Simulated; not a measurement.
# CoF4: levels of theory, part 2 of 3

Aim: for CoF4, compare levels of theory; the runs are relaxing the atoms, batch in weak fields and harmonic vibrations.

DFT unrestricted B3LYP, scalar-relativistic (X2C), Gaussian basis x2c-TZVPPall, and further levels as typed in the inputs.

### Step 5. Relaxing the atoms: unrestricted PBE0 (X2C), Gaussian basis x2c-TZVPPall

Input file input.yaml:

```yaml
relax:
  f_tol: 0.001
  max_steps: 200
crystal:
  periodic: [false, false, false]
  atoms:
    - { symbol: Co, position_ang: [-0.012641, 0.015279, -0.009707] }
    - { symbol: F, position_ang: [1.734706, -0.001007, 0.003038] }
    - { symbol: F, position_ang: [-1.74726, 0.015851, 0.001343] }
    - { symbol: F, position_ang: [-0.011069, 1.745782, 0.001075] }
    - { symbol: F, position_ang: [-0.00764, -1.737752, 0.013838] }
magnetization:
  spin_polarized: true
  initial_magnetization: 1
basis:
  gaussian: { orbitals: x2c-TZVPPall }
hamiltonian:
  xc: pbe0
```

On the command line:

```console
$ dft run input.yaml --threads 4 --pin off --max-ram 8192MiB --backend cpu --events-out ev --progress --plain --runs-dir out
```

Standard output:

```text
Warning: RAYON_NUM_THREADS=4 ignored (pool sized by the plan → 4); use --threads N
The last accepted step is kept in <dir> (removed where the run ends without a failure and the disk answers)
Engine: dft, aarch64-unknown-linux-gnu
Functional definition: PBE0
  parameter a = 0.25
  parameter kappa = 0.804
  parameter beta = 0.06672455060314922
  exchange = (1 - a)*pbe_x(kappa = kappa, mu = beta*pi^2/3) + a*exact_x
  correlation = pbe_c(beta = beta)
1197 factors; their error is unknown
mean field evaluation 1: about -48762.0462 eV, gradient 7.4e1 eV
mean field evaluation 2: about -48524.5145 eV, gradient 3.3e2 eV
mean field evaluation 4: about -48740.1480 eV, gradient 1.1e2 eV
mean field evaluation 8: about -48776.8402 eV, gradient 9.0e-1 eV
mean field evaluation 16: about -48777.2801 eV, gradient 5.5e-2 eV
mean field evaluation 32: about -48777.2813 eV, gradient 2.1e-1 eV
mean field evaluation 64: about -48777.3069 eV, gradient 1.1e-1 eV
mean field -48777.30916063 eV, -1792.5330492056 hartree, gradient 7.6e-6 eV, S^2 1.757848; 8 other end points of the search recorded, 0 dependent functions left out
the calculation of the forces begins
reference -48777.30918380 eV, -1792.5330500568 hartree; 32, 31 occupied and 156, 157 virtual orbitals, 1197 factors
relax step   1: F+E_penalty+E_count = -48777.30916063 eV  Δ(F+E_penalty+E_count) = +0.000e0 eV  max|allowed force component| = 1.788e0 eV/Å  Δτ_max = 0.0000 Å  (873 SCF iters, accepted)
these checks for a lower state are left out or cut short: starts, cluster_reference, orbital_swaps, neighbouring_geometries, increment
1197 factors; their error is unknown
mean field evaluation 96: about -48777.4515 eV, gradient 3.3e-6 eV
mean field -48777.45146834 eV, -1792.5382789174 hartree, gradient 2.8e-7 eV, S^2 1.757388; 1 other end points of the search recorded, 0 dependent functions left out
the calculation of the forces begins
reference -48777.45149200 eV, -1792.5382797869 hartree; 32, 31 occupied and 156, 157 virtual orbitals, 1197 factors
relax step   2: F+E_penalty+E_count = -48777.45146834 eV  Δ(F+E_penalty+E_count) = -1.423e-1 eV  max|allowed force component| = 1.006e0 eV/Å  Δτ_max = 0.0309 Å  (243 SCF iters, accepted)
these checks for a lower state are left out or cut short: starts, cluster_reference, orbital_swaps, neighbouring_geometries, increment
1197 factors; their error is unknown
mean field -48777.50211780 eV, -1792.5401402507 hartree, gradient 4.4e-7 eV, S^2 1.757863; 0 other end points of the search recorded, 0 dependent functions left out
the calculation of the forces begins
reference -48777.50214200 eV, -1792.5401411400 hartree; 32, 31 occupied and 156, 157 virtual orbitals, 1197 factors
relax step   3: F+E_penalty+E_count = -48777.50211780 eV  Δ(F+E_penalty+E_count) = -5.065e-2 eV  max|allowed force component| = 1.989e-1 eV/Å  Δτ_max = 0.0359 Å  (189 SCF iters, accepted)
these checks for a lower state are left out or cut short: starts, cluster_reference, orbital_swaps, neighbouring_geometries, increment
1197 factors; their error is unknown
mean field evaluation 128: about -48777.5035 eV, gradient 5.7e-4 eV
mean field -48777.50348318 eV, -1792.5401904274 hartree, gradient 6.8e-6 eV, S^2 1.757809; 0 other end points of the search recorded, 0 dependent functions left out
the calculation of the forces begins
reference -48777.50350731 eV, -1792.5401913142 hartree; 32, 31 occupied and 156, 157 virtual orbitals, 1197 factors
relax step   4: F+E_penalty+E_count = -48777.50348318 eV  Δ(F+E_penalty+E_count) = -1.365e-3 eV  max|allowed force component| = 1.886e-2 eV/Å  Δτ_max = 0.0058 Å  (104 SCF iters, accepted)
these checks for a lower state are left out or cut short: starts, cluster_reference, orbital_swaps, neighbouring_geometries, increment
1197 factors; their error is unknown
mean field -48777.50353420 eV, -1792.5401923025 hartree, gradient 1.5e-7 eV, S^2 1.757832; 0 other end points of the search recorded, 0 dependent functions left out
the calculation of the forces begins
reference -48777.50355833 eV, -1792.5401931893 hartree; 32, 31 occupied and 156, 157 virtual orbitals, 1197 factors
relax step   5: F+E_penalty+E_count = -48777.50353420 eV  Δ(F+E_penalty+E_count) = -5.102e-5 eV  max|allowed force component| = 1.553e-2 eV/Å  Δτ_max = 0.0031 Å  (164 SCF iters, accepted)
these checks for a lower state are left out or cut short: starts, cluster_reference, orbital_swaps, neighbouring_geometries, increment
1197 factors; their error is unknown
mean field evaluation 160: about -48777.5036 eV, gradient 3.8e-5 eV
mean field -48777.50362177 eV, -1792.5401955207 hartree, gradient 1.5e-7 eV, S^2 1.757812; 0 other end points of the search recorded, 0 dependent functions left out
the calculation of the forces begins
reference -48777.50364591 eV, -1792.5401964076 hartree; 32, 31 occupied and 156, 157 virtual orbitals, 1197 factors
relax step   6: F+E_penalty+E_count = -48777.50362177 eV  Δ(F+E_penalty+E_count) = -8.757e-5 eV  max|allowed force component| = 8.296e-3 eV/Å  Δτ_max = 0.0045 Å  (181 SCF iters, accepted)
these checks for a lower state are left out or cut short: starts, cluster_reference, orbital_swaps, neighbouring_geometries, increment
1197 factors; their error is unknown
mean field -48777.50385411 eV, -1792.5402040590 hartree, gradient 1.3e-7 eV, S^2 1.757799; 0 other end points of the search recorded, 0 dependent functions left out
the calculation of the forces begins
reference -48777.50387824 eV, -1792.5402049458 hartree; 32, 31 occupied and 156, 157 virtual orbitals, 1197 factors
relax step   7: F+E_penalty+E_count = -48777.50385411 eV  Δ(F+E_penalty+E_count) = -2.323e-4 eV  max|allowed force component| = 1.035e-2 eV/Å  Δτ_max = 0.0082 Å  (188 SCF iters, accepted)
these checks for a lower state are left out or cut short: starts, cluster_reference, orbital_swaps, neighbouring_geometries, increment
1197 factors; their error is unknown
mean field evaluation 192: about -48777.5039 eV, gradient 8.8e-6 eV
mean field -48777.50390629 eV, -1792.5402059767 hartree, gradient 8.8e-6 eV, S^2 1.757775; 0 other end points of the search recorded, 0 dependent functions left out
the calculation of the forces begins
reference -48777.50393042 eV, -1792.5402068634 hartree; 32, 31 occupied and 156, 157 virtual orbitals, 1197 factors
relax step   8: F+E_penalty+E_count = -48777.50390629 eV  Δ(F+E_penalty+E_count) = -5.218e-5 eV  max|allowed force component| = 1.072e-2 eV/Å  Δτ_max = 0.0014 Å  (85 SCF iters, accepted)
these checks for a lower state are left out or cut short: starts, cluster_reference, orbital_swaps, neighbouring_geometries, increment
1197 factors; their error is unknown
mean field -48777.50396290 eV, -1792.5402080569 hartree, gradient 8.9e-6 eV, S^2 1.757764; 0 other end points of the search recorded, 0 dependent functions left out
the calculation of the forces begins
reference -48777.50398703 eV, -1792.5402089437 hartree; 32, 31 occupied and 156, 157 virtual orbitals, 1197 factors
relax step   9: F+E_penalty+E_count = -48777.50396290 eV  Δ(F+E_penalty+E_count) = -5.661e-5 eV  max|allowed force component| = 1.121e-2 eV/Å  Δτ_max = 0.0014 Å  (84 SCF iters, accepted)
these checks for a lower state are left out or cut short: starts, cluster_reference, orbital_swaps, neighbouring_geometries, increment
1197 factors; their error is unknown
mean field -48777.50402647 eV, -1792.5402103932 hartree, gradient 3.9e-6 eV, S^2 1.757754; 0 other end points of the search recorded, 0 dependent functions left out
the calculation of the forces begins
reference -48777.50405060 eV, -1792.5402112799 hartree; 32, 31 occupied and 156, 157 virtual orbitals, 1197 factors
relax step  10: F+E_penalty+E_count = -48777.50402647 eV  Δ(F+E_penalty+E_count) = -6.357e-5 eV  max|allowed force component| = 1.181e-2 eV/Å  Δτ_max = 0.0015 Å  (87 SCF iters, accepted)
these checks for a lower state are left out or cut short: starts, cluster_reference, orbital_swaps, neighbouring_geometries, increment
1197 factors; their error is unknown
mean field evaluation 224: about -48777.5057 eV, gradient 1.0e-4 eV
mean field -48777.50568520 eV, -1792.5402713503 hartree, gradient 2.0e-7 eV, S^2 1.757507; 0 other end points of the search recorded, 0 dependent functions left out
the calculation of the forces begins
reference -48777.50570933 eV, -1792.5402722370 hartree; 32, 31 occupied and 156, 157 virtual orbitals, 1197 factors
relax step  11: F+E_penalty+E_count = -48777.50568520 eV  Δ(F+E_penalty+E_count) = -1.659e-3 eV  max|allowed force component| = 2.297e-2 eV/Å  Δτ_max = 0.0258 Å  (187 SCF iters, accepted)
these checks for a lower state are left out or cut short: starts, cluster_reference, orbital_swaps, neighbouring_geometries, increment
1197 factors; their error is unknown
mean field -48777.51222823 eV, -1792.5405118023 hartree, gradient 5.6e-7 eV, S^2 1.756416; 0 other end points of the search recorded, 0 dependent functions left out
the calculation of the forces begins
reference -48777.51225234 eV, -1792.5405126883 hartree; 32, 31 occupied and 156, 157 virtual orbitals, 1197 factors
relax step  12: F+E_penalty+E_count = -48777.51222823 eV  Δ(F+E_penalty+E_count) = -6.543e-3 eV  max|allowed force component| = 7.201e-2 eV/Å  Δτ_max = 0.0520 Å  (185 SCF iters, accepted)
these checks for a lower state are left out or cut short: starts, cluster_reference, orbital_swaps, neighbouring_geometries, increment
1197 factors; their error is unknown
mean field evaluation 256: about -48777.5259 eV, gradient 2.8e-4 eV
mean field -48777.52594085 eV, -1792.5410157315 hartree, gradient 6.5e-6 eV, S^2 1.753075; 0 other end points of the search recorded, 0 dependent functions left out
the calculation of the forces begins
reference -48777.52596508 eV, -1792.5410166223 hartree; 32, 31 occupied and 156, 157 virtual orbitals, 1197 factors
relax step  13: F+E_penalty+E_count = -48777.52594085 eV  Δ(F+E_penalty+E_count) = -1.371e-2 eV  max|allowed force component| = 1.507e-1 eV/Å  Δτ_max = 0.0643 Å  (105 SCF iters, accepted)
these checks for a lower state are left out or cut short: starts, cluster_reference, orbital_swaps, neighbouring_geometries, increment
1197 factors; their error is unknown
mean field -48777.53675577 eV, -1792.5414131726 hartree, gradient 6.3e-6 eV, S^2 1.750318; 0 other end points of the search recorded, 0 dependent functions left out
the calculation of the forces begins
reference -48777.53677998 eV, -1792.5414140624 hartree; 32, 31 occupied and 156, 157 virtual orbitals, 1197 factors
relax step  14: F+E_penalty+E_count = -48777.53675577 eV  Δ(F+E_penalty+E_count) = -1.081e-2 eV  max|allowed force component| = 1.066e-1 eV/Å  Δτ_max = 0.0341 Å  (102 SCF iters, accepted)
these checks for a lower state are left out or cut short: starts, cluster_reference, orbital_swaps, neighbouring_geometries, increment
1197 factors; their error is unknown
mean field evaluation 288: about -48777.5674 eV, gradient 3.6e-5 eV
mean field -48777.56741946 eV, -1792.5425400426 hartree, gradient 3.7e-7 eV, S^2 1.705303; 0 other end points of the search recorded, 0 dependent functions left out
the calculation of the forces begins
reference -48777.56744371 eV, -1792.5425409335 hartree; 32, 31 occupied and 156, 157 virtual orbitals, 1197 factors
relax step  15: F+E_penalty+E_count = -48777.56741946 eV  Δ(F+E_penalty+E_count) = -3.066e-2 eV  max|allowed force component| = 1.195e0 eV/Å  Δτ_max = 0.1992 Å  (204 SCF iters, accepted)
these checks for a lower state are left out or cut short: starts, cluster_reference, orbital_swaps, neighbouring_geometries, increment
1197 factors; their error is unknown
mean field -48777.70591021 eV, -1792.5476294836 hartree, gradient 7.7e-6 eV, S^2 1.589680; 0 other end points of the search recorded, 0 dependent functions left out
the calculation of the forces begins
reference -48777.70593501 eV, -1792.5476303951 hartree; 32, 31 occupied and 156, 157 virtual orbitals, 1197 factors
relax step  16: F+E_penalty+E_count = -48777.70591021 eV  Δ(F+E_penalty+E_count) = -1.385e-1 eV  max|allowed force component| = 7.734e-1 eV/Å  Δτ_max = 0.2000 Å  (114 SCF iters, accepted)
these checks for a lower state are left out or cut short: starts, cluster_reference, orbital_swaps, neighbouring_geometries, increment
1197 factors; their error is unknown
mean field evaluation 320: about -48777.7810 eV, gradient 1.6e-5 eV
mean field -48777.78095896 eV, -1792.5503874742 hartree, gradient 6.2e-7 eV, S^2 1.353981; 0 other end points of the search recorded, 0 dependent functions left out
the calculation of the forces begins
reference -48777.78098407 eV, -1792.5503883970 hartree; 32, 31 occupied and 156, 157 virtual orbitals, 1197 factors
relax step  17: F+E_penalty+E_count = -48777.78095896 eV  Δ(F+E_penalty+E_count) = -7.505e-2 eV  max|allowed force component| = 3.509e-1 eV/Å  Δτ_max = 0.2000 Å  (183 SCF iters, accepted)
these checks for a lower state are left out or cut short: starts, cluster_reference, orbital_swaps, neighbouring_geometries, increment
1197 factors; their error is unknown
mean field -48777.79767270 eV, -1792.5510016930 hartree, gradient 5.4e-6 eV, S^2 1.251907; 0 other end points of the search recorded, 0 dependent functions left out
the calculation of the forces begins
reference -48777.79769803 eV, -1792.5510026239 hartree; 32, 31 occupied and 156, 157 virtual orbitals, 1197 factors
relax step  18: F+E_penalty+E_count = -48777.79767270 eV  Δ(F+E_penalty+E_count) = -1.671e-2 eV  max|allowed force component| = 2.874e-1 eV/Å  Δτ_max = 0.1031 Å  (109 SCF iters, accepted)
these checks for a lower state are left out or cut short: starts, cluster_reference, orbital_swaps, neighbouring_geometries, increment
1197 factors; their error is unknown
mean field evaluation 352: about -48777.7999 eV, gradient 2.0e-5 eV
mean field -48777.79991852 eV, -1792.5510842252 hartree, gradient 4.8e-6 eV, S^2 1.250414; 0 other end points of the search recorded, 0 dependent functions left out
the calculation of the forces begins
reference -48777.79994388 eV, -1792.5510851572 hartree; 32, 31 occupied and 156, 157 virtual orbitals, 1197 factors
relax step  19: F+E_penalty+E_count = -48777.79991852 eV  Δ(F+E_penalty+E_count) = -2.246e-3 eV  max|allowed force component| = 1.355e-1 eV/Å  Δτ_max = 0.0086 Å  (104 SCF iters, accepted)
these checks for a lower state are left out or cut short: starts, cluster_reference, orbital_swaps, neighbouring_geometries, increment
1197 factors; their error is unknown
mean field -48777.79998788 eV, -1792.5510867743 hartree, gradient 4.1e-6 eV, S^2 1.218226; 0 other end points of the search recorded, 0 dependent functions left out
the calculation of the forces begins
reference -48777.80001326 eV, -1792.5510877071 hartree; 32, 31 occupied and 156, 157 virtual orbitals, 1197 factors
relax step  20: F+E_penalty+E_count = -48777.79998788 eV  Δ(F+E_penalty+E_count) = -6.937e-5 eV  max|allowed force component| = 8.936e-2 eV/Å  Δτ_max = 0.0196 Å  (96 SCF iters, accepted)
these checks for a lower state are left out or cut short: starts, cluster_reference, orbital_swaps, neighbouring_geometries, increment
1197 factors; their error is unknown
mean field evaluation 384: about -48777.8006 eV, gradient 4.9e-6 eV
mean field -48777.80063045 eV, -1792.5511103884 hartree, gradient 1.9e-7 eV, S^2 1.235201; 0 other end points of the search recorded, 0 dependent functions left out
the calculation of the forces begins
reference -48777.80065585 eV, -1792.5511113217 hartree; 32, 31 occupied and 156, 157 virtual orbitals, 1197 factors
relax step  21: F+E_penalty+E_count = -48777.80063045 eV  Δ(F+E_penalty+E_count) = -6.426e-4 eV  max|allowed force component| = 7.637e-3 eV/Å  Δτ_max = 0.0144 Å  (172 SCF iters, accepted)
these checks for a lower state are left out or cut short: starts, cluster_reference, orbital_swaps, neighbouring_geometries, increment
1197 factors; their error is unknown
mean field -48777.80063668 eV, -1792.5511106170 hartree, gradient 3.8e-8 eV, S^2 1.236936; 0 other end points of the search recorded, 0 dependent functions left out
the calculation of the forces begins
reference -48777.80066207 eV, -1792.5511115503 hartree; 32, 31 occupied and 156, 157 virtual orbitals, 1197 factors
relax step  22: F+E_penalty+E_count = -48777.80063668 eV  Δ(F+E_penalty+E_count) = -6.223e-6 eV  max|allowed force component| = 4.745e-3 eV/Å  Δτ_max = 0.0023 Å  (167 SCF iters, accepted)
these checks for a lower state are left out or cut short: starts, cluster_reference, orbital_swaps, neighbouring_geometries, increment
1197 factors; their error is unknown
mean field -48777.80064067 eV, -1792.5511107637 hartree, gradient 9.9e-6 eV, S^2 1.236798; 0 other end points of the search recorded, 0 dependent functions left out
the calculation of the forces begins
reference -48777.80066606 eV, -1792.5511116970 hartree; 32, 31 occupied and 156, 157 virtual orbitals, 1197 factors
relax step  23: F+E_penalty+E_count = -48777.80064067 eV  Δ(F+E_penalty+E_count) = -3.991e-6 eV  max|allowed force component| = 1.763e-3 eV/Å  Δτ_max = 0.0009 Å  (86 SCF iters, accepted)
these checks for a lower state are left out or cut short: starts, cluster_reference, orbital_swaps, neighbouring_geometries, increment
1197 factors; their error is unknown
mean field evaluation 416: about -48777.8006 eV, gradient 2.2e-5 eV
mean field -48777.80064092 eV, -1792.5511107731 hartree, gradient 1.8e-7 eV, S^2 1.236801; 0 other end points of the search recorded, 0 dependent functions left out
the calculation of the forces begins
reference -48777.80066632 eV, -1792.5511117064 hartree; 32, 31 occupied and 156, 157 virtual orbitals, 1197 factors
relax step  24: F+E_penalty+E_count = -48777.80064092 eV  Δ(F+E_penalty+E_count) = -2.564e-7 eV  max|allowed force component| = 3.445e-4 eV/Å  Δτ_max = 0.0002 Å  (149 SCF iters, accepted)
1197 factors; their error is unknown
mean field evaluation 448: about -48777.7787 eV, gradient 2.7e0 eV
mean field evaluation 480: about -48777.7989 eV, gradient 1.8e-2 eV
mean field -48777.80064092 eV, -1792.5511107731 hartree, gradient 1.8e-7 eV, S^2 1.236801; 9 other end points of the search recorded, 0 dependent functions left out
the calculation of the forces begins
reference -48777.80066632 eV, -1792.5511117064 hartree; 32, 31 occupied and 156, 157 virtual orbitals, 1197 factors
Total energy: -48777.80066632 eV, -1792.5511117064 hartree
Relativity: scalar
Atom 0 at    -0.011622     0.006457    -0.137097 Å, force     0.000345     0.000099     0.000098 eV/Å
Atom 1 at     1.566457    -0.001266    -0.721794 Å, force    -0.000147     0.000092     0.000004 eV/Å
Atom 2 at    -1.594994     0.004493    -0.725073 Å, force    -0.000183    -0.000226    -0.000107 eV/Å
Atom 3 at     0.000489     1.402453     0.785185 Å, force     0.000174    -0.000003     0.000042 eV/Å
Atom 4 at    -0.004234    -1.373983     0.808365 Å, force    -0.000188     0.000038    -0.000038 eV/Å
Dipole moment:     0.005358    -0.001513    -0.176157 e Å
```

Run time: 8.5 min. Hardware: 4 threads of Arm Neoverse V1, shared host; peak memory 0.93 GiB.

Relaxation path:

```
step  energy from step 1 (eV)  largest force component (eV/Å)
   1                   0.0000                          1.7879
   2                  -0.1423                          1.0057
   3                  -0.1930                          0.1989
   4                  -0.1943                          0.0189
   5                  -0.1944                          0.0155
   6                  -0.1945                          0.0083
   7                  -0.1947                          0.0104
   8                  -0.1947                          0.0107
   9                  -0.1948                          0.0112
  10                  -0.1949                          0.0118
  11                  -0.1965                          0.0230
  12                  -0.2031                          0.0720
  13                  -0.2168                          0.1507
  14                  -0.2276                          0.1066
  15                  -0.2583                          1.1950
  16                  -0.3967                          0.7734
  17                  -0.4718                          0.3509
  18                  -0.4885                          0.2874
  19                  -0.4908                          0.1355
  20                  -0.4908                          0.0894
  21                  -0.4915                          0.0076
  22                  -0.4915                          0.0047
  23                  -0.4915                          0.0018
  24                  -0.4915                          0.0003
```

Step 1 is the start.

Before: Bond lengths: Co1–F2 1.747 Å, Co1–F3 1.735 Å, Co1–F4 1.731 Å, Co1–F5 1.753 Å. Angles: F2–Co1–F3 179.1°, F2–Co1–F4 90.5°, F2–Co1–F5 89.3°, F3–Co1–F4 90.0°, F3–Co1–F5 90.2°, F4–Co1–F5 178.9°.

After: Bond lengths: Co1–F2 1.683 Å, Co1–F3 1.689 Å, Co1–F4 1.673 Å, Co1–F5 1.673 Å. Angles: F2–Co1–F3 139.3°, F2–Co1–F4 100.9°, F2–Co1–F5 100.9°, F3–Co1–F4 101.5°, F3–Co1–F5 101.5°, F4–Co1–F5 112.1°.

(Continued in part 3 of 3.)
